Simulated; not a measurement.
# interstitial O in W: molecular dynamics, part 2 of 3

Purpose: to see whether the interstitial stays in its void or moves on. The start is relaxed first. Runs: 140 steps of 1 fs under a Langevin thermostat at 900 K; 200 steps of 10 fs at constant energy, with velocities drawn for 1260 K. The host cell (bcc) has 16 atoms; the extra atom is the last.

DFT PBE, plane waves, PAW, scalar-relativistic, no spin polarisation. The steps go on from the part before.

### Step 5. The trajectory

One step in 11; energies are changes from step 0; msd is the mean square displacement from the start, the centre of mass held:

| time (fs) | T (K) | potential energy change (meV/atom) | msd O (Å²) | msd W (Å²) |
| --- | --- | --- | --- | --- |
| 0.0 | 847 | 0.0 | 0.000 | 0.000 |
| 11.0 | 648 | 17.5 | 0.015 | 0.001 |
| 22.0 | 388 | 44.6 | 0.025 | 0.004 |
| 33.0 | 266 | 60.9 | 0.011 | 0.007 |
| 44.0 | 208 | 78.3 | 0.002 | 0.009 |
| 55.0 | 277 | 85.4 | 0.012 | 0.010 |
| 66.0 | 422 | 75.0 | 0.015 | 0.010 |
| 77.0 | 508 | 67.6 | 0.020 | 0.008 |
| 88.0 | 553 | 58.9 | 0.019 | 0.007 |
| 99.0 | 741 | 42.0 | 0.009 | 0.005 |
| 110.0 | 627 | 51.4 | 0.029 | 0.005 |
| 121.0 | 594 | 51.7 | 0.014 | 0.005 |
| 132.0 | 513 | 55.0 | 0.003 | 0.006 |
| 140.0 | 485 | 53.2 | 0.005 | 0.007 |

time (fs), T (K) and a bar:
```
      0.0        847 ##############################
      6.0        771 ###########################
     12.0        608 ###################
     18.0        525 ###############
     24.0        366 ########
     30.0        287 ####
     37.0        253 ###
     43.0        213 #
     49.0        194 
     55.0        277 ####
     61.0        391 #########
     67.0        433 ###########
     73.0        515 ###############
     79.0        489 ##############
     85.0        472 #############
     91.0        603 ###################
     97.0        714 ########################
    103.0        770 ##########################
    110.0        627 ####################
    116.0        602 ###################
    122.0        558 #################
    128.0        481 #############
    134.0        507 ##############
    140.0        485 #############
```

Pair distribution over the second half of the run:

| r (Å) | g W–W | g W–O |
| --- | --- | --- |
| 0.68 | 0.00 | 0.00 |
| 0.84 | 0.00 | 0.00 |
| 1.00 | 0.00 | 0.00 |
| 1.16 | 0.00 | 0.00 |
| 1.32 | 0.00 | 0.00 |
| 1.48 | 0.00 | 0.00 |
| 1.64 | 0.00 | 0.00 |
| 1.80 | 0.00 | 1.39 |
| 1.96 | 0.00 | 6.55 |
| 2.12 | 0.00 | 0.39 |
| 2.28 | 0.00 | 0.00 |
| 2.44 | 0.10 | 0.00 |
| 2.60 | 2.98 | 0.18 |
| 2.76 | 4.76 | 1.29 |
| 2.92 | 1.21 | 1.98 |
| 3.08 | 2.27 | 0.48 |

First peaks of g(r) that rise above 1 (not always the tallest), and, where a minimum follows, the mean number of second-named atoms round a first-named one up to the next minimum:

| pair | peak (Å) | height | minimum (Å) | neighbours |
| --- | --- | --- | --- | --- |
| W–W | 2.68 | 4.9 | - | - |
| W–O | 1.96 | 6.6 | 2.20 | 0.2 |

### Step 6. Snapshots as a file

Positions (Å) and forces (eV/Å):

```xyz
17
Lattice="6.320 0.000 0.000 0.000 6.320 0.000 0.000 0.000 6.320" Properties=species:S:1:pos:R:3:forces:R:3 pbc="T T T" time_fs=23.0 T=371 dE=0.7909
W    -0.049   -0.038    0.036    1.217    0.239   -1.210
W     3.065   -0.039    0.154    0.199    0.366    1.052
W     0.030    3.115    0.061    0.521    1.145   -1.251
W    -0.043    0.015    3.117    1.083    0.149    1.061
W     1.543    1.546    1.538    0.091    1.158    0.952
W     3.154    3.141   -0.006   -0.005    0.128    0.177
W     3.047   -0.001    3.003    0.585    0.760   -0.611
W     4.795    1.677    1.565   -1.330   -1.419    0.202
W     0.048    3.192    3.153    0.756   -0.721    0.166
W     1.538    4.743    1.639   -0.099   -0.836   -1.437
W     1.599    1.622    4.754   -0.950   -0.193   -0.564
W     3.206    3.203    3.113   -0.873   -1.141    0.304
W     4.756    4.757    1.575   -0.476   -0.116   -0.130
W     4.848    1.682    4.707   -0.679   -0.690    0.368
W     1.629    4.769    4.738   -1.942   -0.659    0.334
W     4.808    4.545    4.701    0.147    1.450    0.914
O     3.805   -0.050    4.741    1.754    0.380   -0.328
17
Lattice="6.320 0.000 0.000 0.000 6.320 0.000 0.000 0.000 6.320" Properties=species:S:1:pos:R:3:forces:R:3 pbc="T T T" time_fs=47.0 T=193 dE=1.4017
W    -0.075   -0.071    0.043    1.949    0.853   -0.991
W     3.052   -0.047    0.171    0.787    0.389   -0.909
W     0.017    3.115    0.069    0.897    1.035   -1.570
W    -0.098    0.021    3.135    2.593   -0.006    0.225
W     1.557    1.522    1.510   -0.391    1.502    1.272
W     3.149    3.148   -0.030    0.238   -0.033    0.472
W     3.041    0.017    3.004    0.787    0.354    0.743
W     4.833    1.725    1.570   -1.953   -2.193   -0.060
W     0.064    3.202    3.151    0.607   -0.880    0.417
W     1.502    4.739    1.666    0.788   -0.492   -1.723
W     1.618    1.660    4.723   -0.966   -0.996   -0.290
W     3.238    3.191    3.108   -1.200   -0.774    0.333
W     4.764    4.762    1.577   -0.950   -0.158   -0.030
W     4.860    1.619    4.681    0.368    3.192    0.772
W     1.655    4.785    4.752   -2.018   -0.513    0.119
W     4.818    4.538    4.703   -0.060    0.222    0.865
O     4.011   -0.030    4.737   -1.476   -1.504    0.355
17
Lattice="6.320 0.000 0.000 0.000 6.320 0.000 0.000 0.000 6.320" Properties=species:S:1:pos:R:3:forces:R:3 pbc="T T T" time_fs=70.0 T=455 dE=1.1996
W    -0.070   -0.099    0.023    2.100    1.756   -0.671
W     3.061   -0.059    0.158   -0.206    0.727    0.790
W     0.005    3.160    0.041    1.334   -0.619   -0.948
W    -0.068    0.022    3.175    2.247   -0.456   -0.535
W     1.567    1.552    1.509   -0.383    0.883    0.682
W     3.186    3.176   -0.025   -0.576   -0.871    0.488
W     3.084    0.067    3.013    0.214   -0.749   -0.119
W     4.835    1.696    1.586   -1.507   -1.770   -0.702
W     0.093    3.176    3.162    0.094   -0.286   -0.065
W     1.483    4.702    1.633    1.635    0.539   -0.675
W     1.612    1.669    4.689   -0.613   -1.057    0.621
W     3.276    3.147    3.129   -1.664    0.345   -0.227
W     4.753    4.766    1.540   -0.724   -0.281    1.129
W     4.859    1.613    4.662   -0.454    0.944    1.464
W     1.647    4.774    4.749   -1.664   -0.436   -0.342
W     4.828    4.513    4.726    0.054    0.687   -0.063
O     3.919   -0.100    4.774    0.110    0.643   -0.827
17
Lattice="6.320 0.000 0.000 0.000 6.320 0.000 0.000 0.000 6.320" Properties=species:S:1:pos:R:3:forces:R:3 pbc="T T T" time_fs=93.0 T=634 dE=0.8518
W    -0.005   -0.052   -0.015    0.946    1.036    0.076
W     3.078   -0.043    0.149   -0.142    0.768    0.252
W     0.033    3.159   -0.028    0.838   -0.832    0.839
W     0.016    0.020    3.205    0.675   -0.590   -1.093
W     1.566    1.596    1.519   -0.156   -0.014    0.337
W     3.202    3.193    0.005   -0.838   -1.252    0.142
W     3.119    0.090    3.022   -0.658   -1.228   -1.710
W     4.803    1.631    1.575   -0.439   -0.620   -0.596
W     0.117    3.141    3.161   -0.875    0.574   -0.791
W     1.495    4.683    1.574    1.388    1.017    0.263
W     1.572    1.663    4.693    0.346   -1.162    0.781
W     3.266    3.120    3.145   -1.267    1.036   -0.518
W     4.726    4.779    1.517    0.390   -0.583    1.637
W     4.826    1.650    4.677    0.182    0.184    1.031
W     1.610    4.757    4.713   -0.658   -0.170   -0.067
W     4.841    4.480    4.777   -0.700    2.845   -1.428
O     3.882   -0.056    4.734    0.968   -1.007    0.845
17
Lattice="6.320 0.000 0.000 0.000 6.320 0.000 0.000 0.000 6.320" Properties=species:S:1:pos:R:3:forces:R:3 pbc="T T T" time_fs=117.0 T=591 dE=0.8743
W     0.064    0.046   -0.025   -0.233   -1.015    0.490
W     3.103    0.002    0.146   -0.076   -0.025   -1.483
W     0.077    3.106   -0.083   -0.373    1.007    2.283
W     0.120   -0.014    3.202   -1.127   -0.055   -1.417
W     1.534    1.626    1.519    0.758   -0.719    0.930
W     3.194    3.163    0.045   -0.384   -0.337   -0.495
W     3.139    0.044    2.990   -0.070   -0.798    0.978
W     4.755    1.579    1.528    0.387    0.384    0.630
W     0.099    3.125    3.141   -1.304    0.922   -1.206
W     1.528    4.703    1.513    0.563    0.543    0.869
W     1.530    1.648    4.722    1.885   -1.665   -0.221
W     3.201    3.121    3.184   -0.196    0.913   -1.114
W     4.709    4.768    1.538    1.249   -0.756    1.008
W     4.794    1.705    4.686   -0.117   -0.642    0.099
W     1.579    4.726    4.674    0.452    0.511    0.660
W     4.854    4.498    4.822   -0.148    0.770   -1.716
O     4.090   -0.093    4.748   -1.267    0.962   -0.294
17
Lattice="6.320 0.000 0.000 0.000 6.320 0.000 0.000 0.000 6.320" Properties=species:S:1:pos:R:3:forces:R:3 pbc="T T T" time_fs=140.0 T=485 dE=0.9037
W     0.091    0.100   -0.036   -1.059   -2.151    0.510
W     3.098    0.042    0.107    0.194   -0.641   -0.526
W     0.094    3.099   -0.085   -0.986    1.611    2.055
W     0.170   -0.036    3.187   -2.116    0.276   -0.939
W     1.518    1.648    1.557    1.141   -0.970    0.599
W     3.151    3.137    0.061    0.546    0.595   -0.856
W     3.149   -0.033    2.977   -0.435    0.388   -0.563
W     4.727    1.554    1.502    0.489    0.616    1.285
W     0.041    3.142    3.116   -0.523    0.321   -0.619
W     1.561    4.744    1.492   -0.058   -0.244    0.762
W     1.519    1.597    4.734    1.717   -0.512   -0.763
W     3.120    3.154    3.179    0.868   -0.038   -0.966
W     4.759    4.726    1.584    0.363   -0.240   -0.339
W     4.757    1.742    4.697   -0.078   -1.368   -0.419
W     1.592    4.680    4.669   -0.054    0.730    0.959
W     4.862    4.525    4.814   -0.379    1.224   -1.074
O     3.977   -0.069    4.690    0.370    0.405    0.894
```

On run 1: Against a set 900 K the second half averages 576 K with a spread of 93 K (in equilibrium 17 atoms would scatter by about 178 K, over a far longer run); 55 meV/atom has gone into potential energy, and a thermostat that acts over some 200 fs has not made it up in 140 fs. No atom gets farther than 0.17 Å from its start, with the drift of the whole removed, against a typical distance of 2.6 Å between sites at the start. The interstitial O17 strays up to 0.17 Å from where this run began and ends 0.07 Å from it (the host's drift taken out), so it has kept its site.

(Part 2 of 3 ends here.)

Timing: 3 timed runs behind this (inputs of 17 atoms; 1 unconverged or failed) lasted 63 s to 43 min of wall time each, on 4 threads of Arm Neoverse V1. Among them: PBE relaxation, 63 s; PBE dynamics run, 24 min. Launch command: `dft run input.yaml --threads 4 --pin off --max-ram 10240MiB --backend cpu --events-out ev --progress --plain --runs-dir out`. This isn't a like-for-like benchmark. The machines were shared with other jobs. The program was a development build.
